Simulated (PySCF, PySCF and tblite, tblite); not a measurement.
# C₃H₁₃BrOSi₃: conformers and averaged spectra, part 4 of 4

PySCF and tblite. Atoms count from 0. The steps go on from the part before.

## 9. Single-point energy, conformer 3: B3LYP/def2-SVP

Job settings and geometry (Å):

```
{"job": {"xc": "B3LYP", "basis": "def2-SVP", "kind": "sp"}, "charge": 0, "multiplicity": 1}
C     -0.913099    -0.209127     2.008958
Si    -0.883333     0.194163     0.140076
C     -2.486217     1.140197    -0.300156
C     -0.886279    -1.462749    -0.823479
Si     0.930688     1.535103    -0.430101
O      2.206442     0.551040    -0.786255
Si     3.236816    -0.658335    -0.660265
Br     2.694772    -1.806228     1.145671
H     -0.055185    -0.808463     2.302178
H     -0.903441     0.696514     2.609631
H     -1.806291    -0.767044     2.277081
H     -2.546265     1.370012    -1.359972
H     -2.548332     2.079632     0.241335
H     -3.366246     0.559063    -0.042600
H     -1.815605    -2.007653    -0.679821
H     -0.762602    -1.305081    -1.892066
H     -0.080425    -2.109884    -0.488434
H      0.880608     2.319729    -1.669482
H      1.481082     2.405773     0.617508
H      3.042679    -1.558293    -1.780877
H      4.571311    -0.141426    -0.429399
```

Log:

```text
coarse grid: 79424 points
cycle   1  E = -3639.3071125477  dE = -5.710e-01  |g| = 9.599e-01  |ddm| = 4.408e+00
cycle   2  E = -3638.9566199916  dE =  3.505e-01  |g| = 1.614e+00  |ddm| = 2.331e+00
cycle   3  E = -3639.4941325822  dE = -5.375e-01  |g| = 2.047e-01  |ddm| = 1.664e+00
cycle   4  E = -3639.5032631611  dE = -9.131e-03  |g| = 6.292e-02  |ddm| = 2.687e-01
cycle   5  E = -3639.5042627477  dE = -9.996e-04  |g| = 8.128e-03  |ddm| = 6.601e-02
cycle   6  E = -3639.5042776991  dE = -1.495e-05  |g| = 1.627e-03  |ddm| = 1.229e-02
cycle   7  E = -3639.5042784187  dE = -7.197e-07  |g| = 5.167e-04  |ddm| = 2.917e-03
final grid: 163520 points
cycle   8  E = -3639.5043405983  dE = -1.674e-07  |g| = 6.022e-04  |ddm| = 3.585e-03
cycle   9  E = -3639.5043405575  dE =  4.076e-08  |g| = 7.326e-04  |ddm| = 1.579e-03
cycle  10  E = -3639.5043406813  dE = -1.238e-07  |g| = 8.672e-05  |ddm| = 8.493e-04
cycle  11  E = -3639.5043406828  dE = -1.488e-09  |g| = 1.389e-05  |ddm| = 8.778e-05
cycle  12  E = -3639.5043406828  dE = -2.728e-11  |g| = 5.713e-06  |ddm| = 1.769e-05
converged SCF energy = -3639.5043406828
```

It took 28 s on 1 thread of Intel Xeon Platinum 8488C, shared host; peak memory 1.1 GiB.

In short: HOMO -7.35 eV, LUMO -0.32 eV; dipole 1.23 D.

## 10. Shieldings, conformer 4: KT2/6-31G*

Job settings and geometry (Å):

```
{"job": {"xc": "KT2", "basis": "6-31G*", "kind": "nmr", "pop": false}, "charge": 0, "multiplicity": 1}
C     -1.601319    -1.365257    -0.879857
Si    -0.914182     0.175974     0.032372
C     -0.498615    -0.349134     1.826479
C     -2.298358     1.490361     0.084704
Si     0.916614     1.054567    -1.099173
O      2.173575     0.010316    -0.871069
Si     3.292426    -0.755273    -0.029737
Br     3.309233     0.094869     2.004508
H     -0.840004    -2.132761    -0.991877
H     -2.434770    -1.809740    -0.342357
H     -1.954800    -1.111048    -1.875560
H      0.001129     0.446872     2.372355
H      0.162784    -1.211519     1.845052
H     -1.392995    -0.616382     2.383938
H     -3.192158     1.100276     0.561634
H     -1.991416     2.372101     0.638823
H     -2.577088     1.812538    -0.914533
H      0.901788     1.093577    -2.565659
H      1.440105     2.344811    -0.631484
H      2.894800    -2.143636     0.114564
H      4.594329    -0.484570    -0.606370
```

Log:

```text
coarse grid: 79424 points
cycle   1  E = -3660.0442691665  dE = -4.894e-01  |g| = 1.096e+00  |ddm| = 4.048e+00
cycle   2  E = -3659.0634836539  dE =  9.808e-01  |g| = 2.329e+00  |ddm| = 3.592e+00
cycle   3  E = -3660.2708429933  dE = -1.207e+00  |g| = 3.997e-01  |ddm| = 2.998e+00
cycle   4  E = -3660.3077738374  dE = -3.693e-02  |g| = 1.105e-01  |ddm| = 5.702e-01
cycle   5  E = -3660.3108331306  dE = -3.059e-03  |g| = 2.427e-02  |ddm| = 1.526e-01
cycle   6  E = -3660.3110150987  dE = -1.820e-04  |g| = 6.082e-03  |ddm| = 4.056e-02
cycle   7  E = -3660.3110252928  dE = -1.019e-05  |g| = 1.399e-03  |ddm| = 9.249e-03
cycle   8  E = -3660.3110257647  dE = -4.719e-07  |g| = 5.697e-04  |ddm| = 2.141e-03
final grid: 163520 points
cycle   9  E = -3660.3110709735  dE =  5.055e-08  |g| = 9.463e-04  |ddm| = 3.170e-03
cycle  10  E = -3660.3110704253  dE =  5.482e-07  |g| = 1.721e-03  |ddm| = 2.926e-03
cycle  11  E = -3660.3110712130  dE = -7.876e-07  |g| = 1.840e-04  |ddm| = 1.919e-03
cycle  12  E = -3660.3110712202  dE = -7.236e-09  |g| = 1.547e-05  |ddm| = 1.859e-04
cycle  13  E = -3660.3110712203  dE = -8.731e-11  |g| = 3.294e-06  |ddm| = 2.415e-05
converged SCF energy = -3660.3110712203

GIAO shielding tensors (ppm)
atom      isotropic    diamagn.    paramagn.     s11        s22        s33       span
  0 C      194.630     252.353     -57.723    190.570    192.284    201.036     10.466
  1 Si     428.708     883.429    -454.721    405.991    429.961    450.172     44.181
  2 C      192.099     253.729     -61.630    186.959    191.277    198.060     11.101
  3 C      196.972     251.436     -54.464    192.761    197.214    200.941      8.180
  4 Si     412.522     883.014    -470.492    341.588    404.044    491.933    150.345
  5 O      296.221     395.912     -99.691    217.826    290.158    380.679    162.853
  6 Si     413.950     881.456    -467.507    374.055    403.207    464.587     90.532
  7 Br    2587.323    3128.946    -541.622   2211.971   2739.984   2810.014    598.042
  8 H       31.983      32.486      -0.503     27.162     30.762     38.025     10.863
  9 H       32.165      31.222       0.943     28.032     29.775     38.690     10.658
 10 H       32.162      31.329       0.832     27.964     29.310     39.211     11.247
 11 H       31.732      32.805      -1.073     27.314     30.142     37.740     10.425
 12 H       31.872      33.707      -1.834     28.045     30.109     37.463      9.418
 13 H       32.045      31.749       0.296     27.449     29.912     38.773     11.323
 14 H       32.346      30.499       1.847     28.160     29.910     38.969     10.809
 15 H       32.324      30.965       1.360     27.489     30.534     38.950     11.461
 16 H       32.445      30.619       1.826     27.849     30.100     39.385     11.537
 17 H       26.420      30.416      -3.996     22.334     25.644     31.281      8.947
 18 H       26.254      30.973      -4.719     22.218     25.942     30.603      8.386
 19 H       26.302      30.767      -4.464     22.371     24.473     32.063      9.692
 20 H       26.333      27.051      -0.718     21.327     24.483     33.188     11.861
```

Wall time 74 s (1 thread of Intel Xeon Platinum 8488C, shared host); peak memory 1 GiB.

This run: HOMO -6.29 eV, LUMO -1.18 eV; dipole 1.97 D.

## 11. Single-point energy, conformer 4: B3LYP/def2-SVP

Changed since step 10:

```diff
@@ -1,2 +1,2 @@
-{"job": {"xc": "KT2", "basis": "6-31G*", "kind": "nmr", "pop": false}, "charge": 0, "multiplicity": 1}
+{"job": {"xc": "B3LYP", "basis": "def2-SVP", "kind": "sp"}, "charge": 0, "multiplicity": 1}
 C     -1.601319    -1.365257    -0.879857
```

Log:

```text
coarse grid: 79424 points
cycle   1  E = -3639.3073681053  dE = -5.727e-01  |g| = 9.586e-01  |ddm| = 4.405e+00
cycle   2  E = -3638.9589697917  dE =  3.484e-01  |g| = 1.611e+00  |ddm| = 2.344e+00
cycle   3  E = -3639.4939828179  dE = -5.350e-01  |g| = 2.052e-01  |ddm| = 1.673e+00
cycle   4  E = -3639.5031999172  dE = -9.217e-03  |g| = 6.266e-02  |ddm| = 2.710e-01
cycle   5  E = -3639.5041909604  dE = -9.910e-04  |g| = 8.106e-03  |ddm| = 6.552e-02
cycle   6  E = -3639.5042051567  dE = -1.420e-05  |g| = 1.549e-03  |ddm| = 1.144e-02
cycle   7  E = -3639.5042058159  dE = -6.592e-07  |g| = 5.343e-04  |ddm| = 2.746e-03
final grid: 163520 points
cycle   8  E = -3639.5042043640  dE = -9.132e-08  |g| = 6.060e-04  |ddm| = 3.606e-03
cycle   9  E = -3639.5042043177  dE =  4.627e-08  |g| = 7.339e-04  |ddm| = 1.506e-03
cycle  10  E = -3639.5042044556  dE = -1.379e-07  |g| = 5.039e-05  |ddm| = 8.090e-04
cycle  11  E = -3639.5042044562  dE = -6.357e-10  |g| = 9.253e-06  |ddm| = 6.269e-05
converged SCF energy = -3639.5042044562
```

It took 21 s on 1 thread of Intel Xeon Platinum 8488C, shared host; peak memory 1.1 GiB.

Key values: HOMO -7.33 eV, LUMO -0.30 eV; dipole 1.63 D.

## 12. Averages: properties at KT2/6-31G*

Job settings and geometry (Å):

```
{"job": {"study": "conf", "smiles": "C[Si](C)(C)[SiH2]O[SiH2]Br", "search": {"seed": 3876, "n_embed": 150, "ff_keep": 22, "window": 3.0, "nmax": 10, "temps": [150, 200, 250, 298.15, 400], "t_ref": 298.15, "order": 0.0005}, "level": {"nmr": {"xc": "KT2", "basis": "6-31G*"}, "sp": {"xc": "B3LYP", "basis": "def2-SVP"}}, "kind": "conf"}, "charge": 0, "multiplicity": 1}
C     -2.568573     0.711898     0.911447
Si    -0.916457    -0.040630     0.308932
C     -0.814012     0.177936    -1.591510
C     -0.932319    -1.915695     0.685945
Si     0.797125     1.065842     1.428583
O      2.180895     0.930825     0.540975
Si     3.385455     0.283339    -0.276930
Br     2.740023    -1.727609    -0.917719
H     -3.416345     0.223963     0.440820
H     -2.684219     0.598332     1.985426
H     -2.637282     1.772323     0.686924
H     -1.712613    -0.185862    -2.082938
H      0.024375    -0.377647    -2.002492
H     -0.689703     1.221469    -1.869911
H     -0.966722    -2.106613     1.755343
H     -1.799162    -2.398135     0.242245
H     -0.048634    -2.408994     0.289755
H      0.737127     2.526894     1.558122
H      1.200457     0.531142     2.737197
H      3.579543     1.055875    -1.488116
H      4.532120     0.078291     0.586639
```

Log:

```text
conformer  sym    E(xTB)   E(DFT)   G(298.15 K)  weight  dipole/D
    1     C1      0.017    0.012    0.000   0.2977    1.096
    2     C1      0.110    0.039    0.036   0.2799    1.058
    3     C1      0.000    0.000    0.179   0.2200    1.227
    4     C1      0.730    0.593    0.229   0.2024    1.631

mean shielding (ppm) by class
class atoms           150 K      200 K      250 K   298.15 K      400 K
  0 C  0,2,3        195.127    195.099    195.076    195.058    195.031
  1 Si 1            428.763    428.761     428.76    428.758    428.756
  2 Si 4            411.037    411.114    411.176    411.224    411.297
  3 O  5            292.601    292.784    292.932    293.047    293.225
  4 Si 6            415.237    415.171    415.117    415.076    415.013
  5 Br 7           2568.538   2569.488   2570.259   2570.854   2571.778
  6 H  8,9,10        32.063     32.066     32.068      32.07     32.073
  7 H  17,18         26.321     26.322     26.323     26.323     26.324
  8 H  19,20         26.313     26.313     26.313     26.313     26.313
```

The search (ETKDG, MMFF94s, GFN2-xTB) embedded 150 structures, kept 6 distinct ones after the force field and 4 after xTB; 4 were carried on (window 3.0 kcal/mol at the search's own energies). Energies: B3LYP/def2-SVP with D3(BJ).

The conformers at 298 K:

```
no.  group  mirror pair  ΔE xTB  ΔE DFT    ΔG  weight (%)  μ (D)  C0–Si1–Si4–O5 (°)  Si1–Si4–O5–Si6 (°)  Si4–O5–Si6–Br7 (°)     A, B, C (GHz)
  1     C1          yes    0.02    0.01  0.00        29.8   1.10               -157                 -54                  21  1.21, 0.48, 0.40
  2     C1          yes    0.11    0.04  0.04        28.0   1.06                 54                  50                 -47  1.20, 0.48, 0.39
  3     C1          yes    0.00    0.00  0.18        22.0   1.23                 89                 -43                  -1  1.21, 0.48, 0.40
  4     C1          yes    0.73    0.59  0.23        20.2   1.63                -72                 -67                  -7  1.30, 0.42, 0.37
```

Energies in kcal/mol. ΔG holds xTB vibrations and rotation, symmetry numbers and mirror pairs.

Weights (%) by temperature:

```
no.  150 K  200 K  250 K  298 K  400 K
  1   33.9   32.2   30.8   29.8   28.2
  2   31.5   30.1   28.9   28.0   26.5
  3   25.8   24.2   22.9   22.0   20.6
  4    8.8   13.5   17.3   20.2   24.7
```

How the weights hang on the way they are made:

```
                                  scheme    1   2   3   4  mean μ (D)
                         DFT free energy   30  28  22  20        1.22
            DFT energy, symmetry counted   30  29  30  11        1.19
                        DFT energy alone   30  29  30  11        1.19
            xTB energy, symmetry counted   31  27  32   9        1.18
                         xTB free energy   32  27  24  17        1.21
                   lowest conformer only  100   0   0   0        1.10
                           equal weights   25  25  25  25        1.25
conformers found from three starts alone    0  56  44   0        1.13
```

Shifts against references run at the same level (¹³C TMS 194.6, ²⁹Si TMS 408.6, ¹H TMS 32.38, ¹⁷O H2O 320.2 ppm of shielding), by class of atoms, at 298 K:

```
                 atoms                               environment     no. 1     no. 2     no. 3   average
            C0, C2, C3                methyl carbon bonded to Si      -0.5      -0.6      -0.4      -0.4
              H19, H20     hydrogen on a silicon bonded to Br, O      6.07      6.09      6.05      6.07
              H17, H18     hydrogen on a silicon bonded to O, Si      6.06      6.08      6.05      6.06
H8, H9, H10 and 6 more  hydrogen on a methyl carbon bonded to Si      0.32      0.34      0.31      0.31
                   Si4              silicon bonded to O, Si, 2 H      -2.3      -2.3      -2.1      -2.6
                   Si6              silicon bonded to Br, O, 2 H      -6.9      -6.7      -6.6      -6.4
                   Si1                 silicon bonded to 3 C, Si     -20.1     -20.3     -19.9     -20.1
                    O5                     oxygen bonded to 2 Si      27.9      28.6      27.2      27.1
                   Br7                      bromine bonded to Si  2567 (σ)  2564 (σ)  2570 (σ)  2571 (σ)
```

## 13. Summary of results

The summary covers parts 1 to 4.

| quantity | value |
| --- | --- |
| conformers | 4; the first in weight is no. 1 (C1), 30 % at 298 K |
| root-mean-square dipole | 1.24 D |
| averaged ¹³C shifts (KT2/6-31G*) | -0.4 ppm |
| averaged ¹H shifts (KT2/6-31G*) | 6.07, 6.06, 0.31 ppm |
| averaged ²⁹Si shifts (KT2/6-31G*) | -2.6, -6.4, -20.1 ppm |

**Reading.** Conformer 1 leads with 30 % at 298 K, and its share goes from 34 % at 150 K to 28 % at 400 K. Among conformers over 5 %, H8, H9, H10 and 6 more differ by 0.08 ppm, while the average moves by 0.01 ppm from 150 to 400 K. Spin-orbit coupling is left out, which matters at and beside the heavy atoms.
